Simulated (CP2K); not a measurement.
# CH2BF3O (SMILES OC(F)B(F)F): PM3, part 2 of 2

CP2K 2026.2. The steps go on from the part before.

## 3. The doublet cation, same level

The input, molecule.xyz:

```xyz
8

O     -0.197300    -1.323900     0.466200
C      0.446500    -0.164100     0.086400
F      1.166700     0.362800     1.146700
B     -0.673500     0.866000    -0.392200
F     -1.258000     0.689100    -1.556000
F     -1.023000     1.898300     0.333000
H      0.445400    -2.033100     0.566400
H      1.185400    -0.352200    -0.706200
```

The input, run.inp:

```
&GLOBAL
 PROJECT_NAME run
 RUN_TYPE ENERGY
 PRINT_LEVEL MEDIUM
&END GLOBAL
&FORCE_EVAL
 METHOD QUICKSTEP
 &DFT
  CHARGE 1
  MULTIPLICITY 2
  LSD T
  &QS
   METHOD PM3
   EPS_DEFAULT 1.0E-10
   &SE
    &COULOMB
     CUTOFF [angstrom] 50
     RC_RANGE [angstrom] 0
    &END COULOMB
    &EXCHANGE
     CUTOFF [angstrom] 50
     RC_RANGE [angstrom] 0
    &END EXCHANGE
   &END SE
  &END QS
  &POISSON
   PERIODIC NONE
   POISSON_SOLVER ANALYTIC
  &END POISSON
  &SCF
   SCF_GUESS ATOMIC
   EPS_SCF 1.0E-06
   MAX_SCF 50
   &OT
    MINIMIZER DIIS
    PRECONDITIONER FULL_SINGLE_INVERSE
   &END OT
   &OUTER_SCF
    EPS_SCF 1.0E-06
    MAX_SCF 10
   &END OUTER_SCF
  &END SCF
  # extra output
  &PRINT
   &MOMENTS
    PERIODIC F
    REFERENCE COM
    MAX_MOMENT 1
   &END MOMENTS
   &MO_CUBES
    NLUMO 3
    NHOMO -1
    WRITE_CUBE F
   &END MO_CUBES
   &HIRSHFELD OFF
   &END HIRSHFELD
  &END PRINT
 &END DFT
 &SUBSYS
  # box in angstrom
  &CELL
   ABC 14.4 15.9 14.7
   PERIODIC NONE
  &END CELL
  &TOPOLOGY
   COORD_FILE_NAME molecule.xyz
   COORD_FILE_FORMAT XYZ
   &CENTER_COORDINATES
   &END CENTER_COORDINATES
  &END TOPOLOGY
 &END SUBSYS
&END FORCE_EVAL
```

Launch:

```console
$ OMP_NUM_THREADS=1 cp2k.psmp -i run.inp > run.out 2>&1
```

Standard output:

```text
CP2K| version string:                                       CP2K version 2026.2
 CP2K| Input file name                                                   run.inp

 GLOBAL| Basis set file name                                           BASIS_SET
 GLOBAL| Potential file name                                           POTENTIAL
 GLOBAL| Coordinate file name                                       molecule.xyz
 GLOBAL| Method name                                                        CP2K
 GLOBAL| Project name                                                        run
 GLOBAL| Run type                                                         ENERGY
 GLOBAL| FFT library                                                       FFTW3
 GLOBAL| Diagonalization library                                       ScaLAPACK
 GLOBAL| Global print level                                               MEDIUM
 GLOBAL| Total number of message passing processes                             1
 GLOBAL| Number of threads for this process                                    1
 GLOBAL| CPU model name                                                  UNKNOWN

 CELL| Volume [angstrom^3]:                                          3365.712000
 CELL| Vector a [angstrom]:      14.400     0.000     0.000   |a| =    14.400000
 CELL| Vector b [angstrom]:       0.000    15.900     0.000   |b| =    15.900000
 CELL| Vector c [angstrom]:       0.000     0.000    14.700   |c| =    14.700000
 CELL| Angle (b,c), alpha [degree]:                                    90.000000
 CELL| Angle (a,c), beta  [degree]:                                    90.000000
 CELL| Angle (a,b), gamma [degree]:                                    90.000000
 CELL| Numerically orthorhombic:                                             YES
 CELL| Periodicity                                                          NONE

 GENERATE|  Preliminary Number of Bonds generated:                             0
 GENERATE|  Achieved consistency in connectivity generation.

                                   2008 - 2015

 SEMIEMPIRICAL|                             Coulomb Integral cutoff/taper values
 SEMIEMPIRICAL| Cutoff [a.u.]                                             94.486
 SEMIEMPIRICAL| Taper  [a.u.]                                             94.486
 SEMIEMPIRICAL| Range  [a.u.]                                              0.000

 SEMIEMPIRICAL|                            Exchange Integral cutoff/taper values
 SEMIEMPIRICAL| Cutoff [a.u.]                                             94.486
 SEMIEMPIRICAL| Taper  [a.u.]                                             94.486
 SEMIEMPIRICAL| Range  [a.u.]                                              0.000

 ATOMIC KIND INFORMATION

  1. Atomic kind: O                                     Number of atoms:       1

     Orbital Basis Set                                             Oxygen_STO-6G

       Number of orbital shell sets:                                           2
       Number of orbital shells:                                               2
       Number of primitive Cartesian functions:                               12
       Number of Cartesian basis functions:                                    4
       Number of spherical basis functions:                                    4
       Norm type:                                                              2

     AE Potential information for                                         Oxygen
       Gaussian exponent of the core charge distribution:               3.753049
       Electronic configuration (s p d ...):                       2   4   0   0

  2. Atomic kind: C                                     Number of atoms:       1

     Orbital Basis Set                                             Carbon_STO-6G

       Number of orbital shell sets:                                           2
       Number of orbital shells:                                               2
       Number of primitive Cartesian functions:                               12
       Number of Cartesian basis functions:                                    4
       Number of spherical basis functions:                                    4
       Norm type:                                                              2

     AE Potential information for                                         Carbon
       Gaussian exponent of the core charge distribution:               3.373250
       Electronic configuration (s p d ...):                       2   2   0   0

  3. Atomic kind: F                                     Number of atoms:       3

     Orbital Basis Set                                           Fluorine_STO-6G

       Number of orbital shell sets:                                           2
       Number of orbital shells:                                               2
       Number of primitive Cartesian functions:                               12
       Number of Cartesian basis functions:                                    4
       Number of spherical basis functions:                                    4
       Norm type:                                                              2

     AE Potential information for                                       Fluorine
       Gaussian exponent of the core charge distribution:               3.858025
       Electronic configuration (s p d ...):                       2   5   0   0

  4. Atomic kind: B                                     Number of atoms:       1

     Orbital Basis Set                                              Boron_STO-6G

       Number of orbital shell sets:                                           2
       Number of orbital shells:                                               2
       Number of primitive Cartesian functions:                               12
       Number of Cartesian basis functions:                                    4
       Number of spherical basis functions:                                    4
       Norm type:                                                              2

     AE Potential information for                                          Boron
       Gaussian exponent of the core charge distribution:               2.974420
       Electronic configuration (s p d ...):                       2   1   0   0

  5. Atomic kind: H                                     Number of atoms:       2

     Orbital Basis Set                                           Hydrogen_STO-6G

       Number of orbital shell sets:                                           1
       Number of orbital shells:                                               1
       Number of primitive Cartesian functions:                                6
       Number of Cartesian basis functions:                                    1
       Number of spherical basis functions:                                    1
       Norm type:                                                              2

     AE Potential information for                                       Hydrogen
       Gaussian exponent of the core charge distribution:              12.500000
       Electronic configuration (s p d ...):                       1   0   0   0

 MOLECULE KIND INFORMATION

 All atoms are their own molecule, skipping detailed information

 TOTAL NUMBERS AND MAXIMUM NUMBERS

  Total number of            - Atomic kinds:                                   5
                             - Atoms:                                          8
                             - Shell sets:                                    14
                             - Shells:                                        14
                             - Primitive Cartesian functions:                 84
                             - Cartesian basis functions:                     26
                             - Spherical basis functions:                     26

  Maximum angular momentum of the orbital basis functions:                     1

 MODULE QUICKSTEP: ATOMIC COORDINATES IN ANGSTROM

   Atom Kind Element         X             Y             Z       Z(eff)     Mass
      1    1 O     8      7.039000      6.693500      8.020850   6.0000  15.9994
      2    2 C     6      7.682800      7.853300      7.641050   4.0000  12.0107
      3    3 F     9      8.403000      8.380200      8.701350   7.0000  18.9984
[... 4 lines of this table left out ...]
      8    5 H     1      8.421700      7.665200      6.848450   1.0000   1.0079

 SCF PARAMETERS         Density guess:                                    ATOMIC
                        --------------------------------------------------------
                        max_scf:                                              50
                        max_scf_history:                                       0
                        max_diis:                                              4
                        --------------------------------------------------------
                        eps_scf:                                        1.00E-06
                        eps_scf_history:                                0.00E+00
                        eps_diis:                                       0.00E+00
                        eps_eigval:                                     1.00E-05
                        --------------------------------------------------------
                        level_shift [a.u.]:                             0.000000
                        --------------------------------------------------------
                        Outer loop SCF in use
                        No variables optimised in outer loop
                        eps_scf                                         1.00E-06
                        max_scf                                               10
                        No outer loop optimization
                        step_size                                       5.00E-01

 PW_GRID| Information for grid number                                          1
 PW_GRID| Cutoff [a.u.]                                                      1.0
 PW_GRID| spherical cutoff:                                                   NO
 PW_GRID|   Bounds   1             -7       7                Points:          15
 PW_GRID|   Bounds   2             -7       7                Points:          15
 PW_GRID|   Bounds   3             -7       7                Points:          15
 PW_GRID| Volume element (a.u.^3)   6.730         Volume (a.u.^3)     22712.9507
 PW_GRID| Grid span                                                    FULLSPACE

 POISSON| Solver                                                        ANALYTIC
 POISSON| Periodicity                                                       NONE

 Extrapolation method: initial_guess

 Spin 1

 Number of electrons:                                                         18
 Number of occupied orbitals:                                                 18
 Number of molecular orbitals:                                                18

 Spin 2

 Number of electrons:                                                         17
 Number of occupied orbitals:                                                 17
 Number of molecular orbitals:                                                17

 Number of orbital functions:                                                 26
 Number of independent orbital functions:                                     26

 SCF WAVEFUNCTION OPTIMIZATION

  ----------------------------------- OT ---------------------------------------
  Minimizer      : DIIS                : direct inversion
                                         in the iterative subspace
                                         using   7 DIIS vectors
                                         safer DIIS on
  Preconditioner : FULL_SINGLE_INVERSE : inversion of
                                         H + eS - 2*(Sc)(c^T*H*c+const)(Sc)^T
  Precond_solver : DEFAULT
  stepsize       :    0.08000000                  energy_gap     :    0.08000000
  eps_taylor     :   0.10000E-15                  max_taylor     :             4
  ----------------------------------- OT ---------------------------------------

  Step     Update method      Time    Convergence         Total energy    Change
  ------------------------------------------------------------------------------
     1 OT DIIS     0.80E-01    0.0     0.15133019       -60.4914210984 -6.05E+01
     2 OT DIIS     0.80E-01    0.0     0.13781003       -62.0059522451 -1.51E+00
     3 OT DIIS     0.80E-01    0.0     0.11074467       -62.9903779866 -9.84E-01
[... 46 lines of this table left out ...]
    50 OT DIIS     0.80E-01    0.0     0.00026887       -66.6734532219 -7.12E-05

  Leaving inner SCF loop after reaching    50 steps.

  Core-core repulsion energy [eV]:                           2977.35552446270640
  Core Hamiltonian energy [eV]:                             -3077.60442971511384
  Two-electron integral energy [eV]:                        -3428.05604682165631
  Electronic energy [eV]:                                   -4791.63245312594154

  Total energy [eV]:                                        -1814.27692866323514

  Atomic reference energy [eV]:                              1814.23398399784901
  Heat of formation [kcal/mol]:                                -0.99032758872388

  outer SCF iter =    1 RMS gradient =   0.27E-03 energy =        -66.6734532219

  ----------------------------------- OT ---------------------------------------
  Minimizer      : DIIS                : direct inversion
                                         in the iterative subspace
                                         using   7 DIIS vectors
                                         safer DIIS on
  Preconditioner : FULL_SINGLE_INVERSE : inversion of
                                         H + eS - 2*(Sc)(c^T*H*c+const)(Sc)^T
  Precond_solver : DEFAULT
  stepsize       :    0.08000000                  energy_gap     :    0.08000000
  eps_taylor     :   0.10000E-15                  max_taylor     :             4
  ----------------------------------- OT ---------------------------------------

  Step     Update method      Time    Convergence         Total energy    Change
  ------------------------------------------------------------------------------
     1 OT DIIS     0.80E-01    0.0     0.00203467       -66.6735288864 -7.57E-05
     2 OT DIIS     0.80E-01    0.0     0.00182653       -66.6738146961 -2.86E-04
     3 OT DIIS     0.80E-01    0.0     0.00068789       -66.6749944648 -1.18E-03
[... 34 lines of this table left out ...]
    38 OT DIIS     0.80E-01    0.0     0.00000077       -66.6752097911 -1.94E-09

  *** SCF run converged in    38 steps ***

  Core-core repulsion energy [eV]:                           2977.35552446270640
  Core Hamiltonian energy [eV]:                             -3077.25164911078218
  Two-electron integral energy [eV]:                        -3428.85720538982105
  Electronic energy [eV]:                                   -4791.68025180569293

  Total energy [eV]:                                        -1814.32472734298608

  Atomic reference energy [eV]:                              1814.23398399784901
  Heat of formation [kcal/mol]:                                -2.09259141675231

  outer SCF iter =    2 RMS gradient =   0.77E-06 energy =        -66.6752097911
  outer SCF loop converged in   2 iterations or   88 steps

 POPULATION ANALYSIS

 # Atom  Element  Kind  Atomic population (alpha,beta)   Net charge  Spin moment
      1     O        1           3.172619     2.986131    -0.158750     0.186488
      2     C        2           2.109144     1.787073     0.103783     0.322071
      3     F        3           3.571631     3.463180    -0.034811     0.108451
[... 4 lines of this table left out ...]
      8     H        5           0.486302     0.269989     0.243709     0.216313
 # Total charge and spin        18.000000    17.000000     1.000000

 SE_DIPOLE| Dipole type                                             non-periodic
 SE_DIPOLE| Moment [a.u.]          -1.37240403       1.51919098       0.37345452
 SE_DIPOLE| Moment [Debye]         -3.48830277       3.86139795       0.94922661
 SE_DIPOLE| Derivative [a.u.]       0.00000000       0.00000000       0.00000000

 *** WARNING in qs_scf_post_se.F:140 :: Printing of MO cube files not ***
 *** implemented for Semi-Empirical method.                           ***

 ENERGY| Total FORCE_EVAL ( QS ) energy [hartree]            -66.675209791134662

 MEMORY| Estimated peak process memory [MiB]                                 139

 -------------------------------------------------------------------------------
 ----                             MULTIGRID INFO                            ----
 -------------------------------------------------------------------------------
 total grid count     :          2970              cutoff [a.u.]            1.00

 -------------------------------------------------------------------------------
 -                                                                             -
 -                                T I M I N G                                  -
 -                                                                             -
 -------------------------------------------------------------------------------
 SUBROUTINE                       CALLS  ASD         SELF TIME        TOTAL TIME
                                MAXIMUM       AVERAGE  MAXIMUM  AVERAGE  MAXIMUM
 CP2K                                 1  1.0    0.002    0.002    0.974    0.974
 qs_energies                          1  2.0    0.000    0.000    0.967    0.967
 scf_env_do_scf                       1  3.0    0.000    0.000    0.964    0.964
 scf_env_do_scf_inner_loop           88  4.0    0.005    0.005    0.946    0.946
 qs_scf_new_mos                      88  5.0    0.000    0.000    0.864    0.864
 qs_scf_loop_do_ot                   88  6.0    0.000    0.000    0.864    0.864
 ot_scf_mini                         88  7.0    0.001    0.001    0.823    0.823
 dbcsr_multiply_generic            3654 10.2    0.048    0.048    0.737    0.737
 ot_mini                             88  8.0    0.000    0.000    0.574    0.574
 qs_ot_get_derivative               176  9.0    0.001    0.001    0.480    0.480
 make_m2s                          7308 11.2    0.023    0.023    0.317    0.317
 qs_ot_get_derivative_diag           98 10.0    0.001    0.001    0.206    0.206
 multiply_cannon                   3654 11.2    0.118    0.118    0.197    0.197
 qs_ot_get_p                        180  8.0    0.000    0.000    0.176    0.176
 make_images                       7308 12.2    0.061    0.061    0.171    0.171
 -------------------------------------------------------------------------------

 -------------------------------------------------------------------------------
```

Run time: 1.2 s. Hardware: 1 thread of Arm Neoverse V2, shared host.

## 4. Results

This closing draws on all 2 parts.

Level: PM3.

| quantity | value |
| --- | --- |
| singlet CH2BF3O: total energy | -67.10450 Eh |
| singlet CH2BF3O: dipole moment | 1.93 D |
| singlet CH2BF3O: heat of formation | -271.5 kcal/mol |
| doublet cation: total energy | -66.67521 Eh |
| doublet cation: heat of formation | -2.1 kcal/mol |
| vertical ionisation energy (to the doublet cation) | 11.682 eV |

**Reading.** Removing an electron at fixed nuclei costs 11.68 eV (269 kcal/mol).
